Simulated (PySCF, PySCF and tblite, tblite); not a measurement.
**C₇H₉N: conformers and averaged spectra**

Which conformers does C₇H₉N (`CC#C[C@H]1CC=NC1`) populate, and what do their averaged NMR parameters look like?

Computed with tblite 0.8.0 (tight binding) and PySCF 2.14.0 (DFT, with response routines of our own); each step states its level. Atoms count from 0 throughout.

## (1) The molecule as given

17 atoms, charge 0, multiplicity 1; geometry from: MMFF94s geometry.

Bonds of the start (Å): C0–C1 1.48, C0–H10 1.09, C0–H8 1.09, C0–H9 1.09, C1–C2 1.19, C2–C3 1.48, C3–C4 1.51, C3–C7 1.53, C3–H11 1.09, C4–C5 1.49, C4–H12 1.09, C4–H13 1.10, C5–H14 1.09, C5–N6 1.29, C7–H15 1.10, C7–H16 1.09, N6–C7 1.49.

## (2) GFN2-xTB relaxation, conformer 1

The job: settings as JSON, then the geometry in Å.

```
{"job": {"xc": "GFN2-xTB", "basis": "xTB", "kind": "relax"}, "charge": 0, "multiplicity": 1}
C      3.427500    -0.380800    -0.218800
C      1.994400    -0.018400    -0.226300
C      0.843200     0.265100    -0.209700
C     -0.589300     0.636500    -0.218100
C     -1.390700    -0.140900    -1.231700
C     -2.709800    -0.191800    -0.541600
N     -2.716400     0.038200     0.732000
C     -1.291600     0.273100     1.097400
H      3.633000    -1.145000    -0.971700
H      3.718000    -0.772900     0.761300
H      4.035300     0.494700    -0.440400
H     -0.704500     1.702600    -0.391500
H     -1.044500    -1.158500    -1.412300
H     -1.473500     0.392200    -2.192400
H     -3.619300    -0.436600    -1.098400
H     -0.895700    -0.635700     1.574500
H     -1.222900     1.090000     1.820800
```

Launch:

```sh
> OMP_NUM_THREADS=1 python ens_run.py task.json out
```

This one command runs the whole study; its stages follow in the order run.

Standard output:

```text
step      E/eV     max force
  0    -609.97763    2.546
  1    -609.93592    5.987
  2    -610.11366    1.094
  3    -610.12105    1.208
  4    -610.13706    0.306
  5    -610.14594    0.273
  6    -610.15606    0.425
  7    -610.16113    0.213
  8    -610.16393    0.167
  9    -610.16599    0.141
 10    -610.16723    0.124
 11    -610.16794    0.064
 12    -610.16852    0.065
 13    -610.16918    0.109
 14    -610.16989    0.106
 15    -610.17058    0.077
 16    -610.17125    0.075
 17    -610.17195    0.091
 18    -610.17269    0.099
 19    -610.17349    0.075
 20    -610.17443    0.089
 21    -610.17567    0.102
 22    -610.17724    0.145
 23    -610.17892    0.122
 24    -610.18045    0.099
 25    -610.18183    0.092
 26    -610.18328    0.123
 27    -610.18477    0.112
 28    -610.18596    0.080
 29    -610.18687    0.072
 30    -610.18767    0.082
 31    -610.18832    0.078
 32    -610.18889    0.059
 33    -610.18942    0.050
 34    -610.18995    0.067
 35    -610.19053    0.088
 36    -610.19122    0.070
 37    -610.19203    0.090
 38    -610.19283    0.087
 39    -610.19375    0.091
 40    -610.19465    0.063
 41    -610.19545    0.080
 42    -610.19611    0.099
 43    -610.19683    0.079
 44    -610.19742    0.066
 45    -610.19799    0.060
 46    -610.19862    0.078
 47    -610.19967    0.098
 48    -610.20084    0.103
 49    -610.20166    0.065
 50    -610.20237    0.074
 51    -610.20316    0.096
 52    -610.20401    0.094
 53    -610.20447    0.089
 54    -610.20482    0.052
 55    -610.20506    0.031
 56    -610.20506    0.031
 57    -610.20514    0.031
 58    -610.20525    0.126
 59    -610.20534    0.072
 60    -610.20540    0.037
 61    -610.20545    0.023
 62    -610.20555    0.038
 63    -610.20559    0.029
 64    -610.20563    0.014
 65    -610.20566    0.013
 66    -610.20569    0.019
 67    -610.20571    0.016
 68    -610.20573    0.010
 69    -610.20575    0.012
 70    -610.20577    0.012
 71    -610.20579    0.013
 72    -610.20581    0.012
 73    -610.20583    0.010
 74    -610.20584    0.009
 75    -610.20585    0.009
 76    -610.20586    0.008
 77    -610.20588    0.011
 78    -610.20590    0.013
 79    -610.20592    0.014
 80    -610.20594    0.016
 81    -610.20598    0.018
 82    -610.20603    0.021
 83    -610.20607    0.016
 84    -610.20609    0.014
 85    -610.20610    0.011
 86    -610.20612    0.010
 87    -610.20613    0.009
 88    -610.20614    0.007
 89    -610.20615    0.005
 90    -610.20615    0.004
 91    -610.20616    0.005
 92    -610.20616    0.004
 93    -610.20616    0.004
 94    -610.20617    0.006
 95    -610.20617    0.004
 96    -610.20617    0.005
 97    -610.20618    0.005
 98    -610.20618    0.005
 99    -610.20618    0.005
100    -610.20619    0.005
101    -610.20619    0.005
102    -610.20619    0.006
103    -610.20620    0.007
104    -610.20620    0.006
105    -610.20621    0.005
106    -610.20621    0.005
107    -610.20622    0.008
108    -610.20623    0.012
109    -610.20624    0.012
110    -610.20626    0.011
111    -610.20626    0.008
112    -610.20627    0.006
113    -610.20627    0.006
114    -610.20628    0.007
115    -610.20628    0.005
116    -610.20629    0.004
117    -610.20629    0.004
118    -610.20629    0.004
119    -610.20629    0.005
120    -610.20630    0.005
121    -610.20630    0.006
122    -610.20631    0.008
123    -610.20632    0.009
124    -610.20632    0.008
125    -610.20633    0.011
126    -610.20634    0.030
127    -610.20636    0.014
128    -610.20639    0.031
129    -610.20642    0.035
130    -610.20644    0.014
131    -610.20645    0.009
132    -610.20645    0.017
133    -610.20646    0.017
134    -610.20647    0.009
135    -610.20647    0.005
136    -610.20648    0.007
137    -610.20648    0.009
138    -610.20649    0.007
139    -610.20649    0.005
140    -610.20650    0.006
141    -610.20650    0.005
142    -610.20650    0.004
```

Hardware: 1 thread of AMD EPYC, shared host.

The energy fell by 0.229 eV, and the atoms moved 0.38 Å (root mean square).

## (3) Shieldings, conformer 1: PBE0/pcSseg-1

The job: settings as JSON, then the geometry in Å.

```
{"job": {"xc": "PBE0", "basis": "pcSseg-1", "kind": "nmr", "pop": true}, "charge": 0, "multiplicity": 1}
C      3.311521    -0.538827    -0.198404
C      1.942714    -0.069396    -0.210637
C      0.814115     0.334450    -0.222313
C     -0.563896     0.780431    -0.229197
C     -1.406989     0.064515    -1.306773
C     -2.515917    -0.534287    -0.489932
N     -2.462556    -0.354524     0.752714
C     -1.297094     0.413882     1.099805
H      3.446603    -1.315244    -0.951417
H      3.555483    -0.951089     0.780642
H      3.991898     0.284844    -0.414329
H     -0.584616     1.863879    -0.379444
H     -0.841942    -0.719644    -1.815781
H     -1.797056     0.746064    -2.064011
H     -3.320312    -1.098866    -0.935169
H     -0.667044    -0.191074     1.757490
H     -1.611908     1.296915     1.660059
```

Standard output:

```text
coarse grid: 14248 points
cycle   1  E = -326.3006385665  dE =  1.209e+00  |g| = 4.261e-01  |ddm| = 4.181e+00
cycle   2  E = -326.2897779310  dE =  1.086e-02  |g| = 5.013e-01  |ddm| = 1.088e+00
cycle   3  E = -326.3455297578  dE = -5.575e-02  |g| = 1.453e-01  |ddm| = 5.630e-01
cycle   4  E = -326.3498415569  dE = -4.312e-03  |g| = 3.736e-02  |ddm| = 1.385e-01
cycle   5  E = -326.3501658393  dE = -3.243e-04  |g| = 5.771e-03  |ddm| = 4.868e-02
cycle   6  E = -326.3501704732  dE = -4.634e-06  |g| = 3.585e-03  |ddm| = 9.897e-03
cycle   7  E = -326.3501733255  dE = -2.852e-06  |g| = 1.120e-03  |ddm| = 3.257e-03
final grid: 137800 points
cycle   8  E = -326.3985584487  dE = -3.763e-05  |g| = 7.832e-03  |ddm| = 4.691e-02
cycle   9  E = -326.3985522928  dE =  6.156e-06  |g| = 9.500e-03  |ddm| = 1.780e-02
cycle  10  E = -326.3985729702  dE = -2.068e-05  |g| = 2.420e-03  |ddm| = 9.361e-03
cycle  11  E = -326.3985743765  dE = -1.406e-06  |g| = 3.600e-04  |ddm| = 2.141e-03
cycle  12  E = -326.3985744043  dE = -2.784e-08  |g| = 1.151e-04  |ddm| = 4.374e-04
cycle  13  E = -326.3985744071  dE = -2.763e-09  |g| = 4.627e-05  |ddm| = 1.385e-04
cycle  14  E = -326.3985744075  dE = -4.165e-10  |g| = 1.854e-05  |ddm| = 4.883e-05
converged SCF energy = -326.3985744075

GIAO shielding tensors (ppm)
atom      isotropic    diamagn.    paramagn.     s11        s22        s33       span
  0 C      182.114     253.739     -71.625    174.955    175.035    196.351     21.397
  1 C      104.121     268.342    -164.221     24.507     28.695    259.161    234.654
  2 C       96.140     262.960    -166.820      0.058      9.860    278.502    278.444
  3 C      160.233     249.661     -89.428    137.890    169.661    173.149     35.259
  4 C      135.717     251.016    -115.299    102.912    135.257    168.982     66.070
  5 C       19.005     255.233    -236.228    -79.935     36.309    100.642    180.576
  6 N     -118.653     329.670    -448.323   -462.978   -102.119    209.137    672.115
  7 C      110.870     248.154    -137.284     67.533    112.141    152.936     85.404
  8 H       29.762      29.403       0.359     24.456     28.222     36.608     12.152
  9 H       29.735      29.761      -0.026     24.411     28.174     36.620     12.210
 10 H       29.706      27.659       2.047     24.509     27.868     36.741     12.231
 11 H       28.830      31.522      -2.691     25.034     26.408     35.048     10.014
 12 H       28.999      31.493      -2.494     24.749     29.286     32.962      8.213
 13 H       28.748      30.595      -1.846     24.846     27.195     34.204      9.358
 14 H       24.404      28.777      -4.373     22.811     24.224     26.177      3.366
 15 H       27.400      31.168      -3.768     23.420     28.507     30.273      6.853
 16 H       27.080      30.398      -3.318     23.430     26.353     31.458      8.027
```

Run time: 64 s. Hardware: 1 thread of AMD EPYC, shared host; peak memory 0.87 GiB.

Key values: HOMO -6.94 eV, LUMO 0.18 eV; dipole 2.12 D.

The fields below are evaluated on a grid from the run's orbitals.

Frontier orbitals at PBE0/pcSseg-1, with the share of their density that lies nearest to each atom:

```csv
orbital,energy (eV),lies on
HOMO,-6.94,"N6 28 %; C1, C2 about 22 % each"
LUMO,0.18,N6 36 %; C5 36 %; H14 10 %
```

ELF in a plane through or near 6 of the atoms.

Values, 10 rows by 14 columns:
```
0.00 0.00 0.00 0.00 0.00 0.00 0.00 0.00 0.00 0.00 0.00 0.00 0.00 0.00
0.00 0.00 0.00 0.00 0.00 0.00 0.00 0.00 0.00 0.00 0.00 0.00 0.00 0.00
0.00 0.00 0.00 0.00 0.00 0.00 0.00 0.87 0.31 0.01 0.01 0.00 0.00 0.00
0.00 0.00 0.14 0.85 0.01 0.06 0.01 1.00 0.90 0.40 0.81 0.17 0.00 0.00
0.00 0.00 0.73 1.00 0.21 0.53 0.35 0.09 0.33 0.42 0.82 0.21 0.00 0.00
0.00 0.00 0.11 0.73 0.40 0.62 0.59 0.02 0.09 0.22 0.60 0.12 0.00 0.00
0.00 0.00 0.59 1.00 0.31 0.23 0.14 0.38 0.48 0.55 0.99 0.94 0.00 0.00
0.00 0.00 0.03 0.78 0.02 0.00 0.00 0.98 0.94 0.02 0.39 0.15 0.00 0.00
0.00 0.00 0.00 0.00 0.00 0.00 0.00 0.01 0.03 0.00 0.00 0.00 0.00 0.00
0.00 0.00 0.00 0.00 0.00 0.00 0.00 0.00 0.00 0.00 0.00 0.00 0.00 0.00
```
The map spans 13.1 Å across and 9.4 Å up, centred on the molecule. Atoms in the plane (x, y in Å): C5 (2.5, -0.5), N6 (2.4, 0.8), H8 (-3.5, -1.1), H9 (-3.6, 0.7), H14 (3.2, -1.1), H15 (0.6, 1.8).

On the surface of density 0.002 e/bohr³ the electrostatic potential runs from -1.81 V near N6 to 0.85 V near H14.

(Part 1 of 2 ends here.)
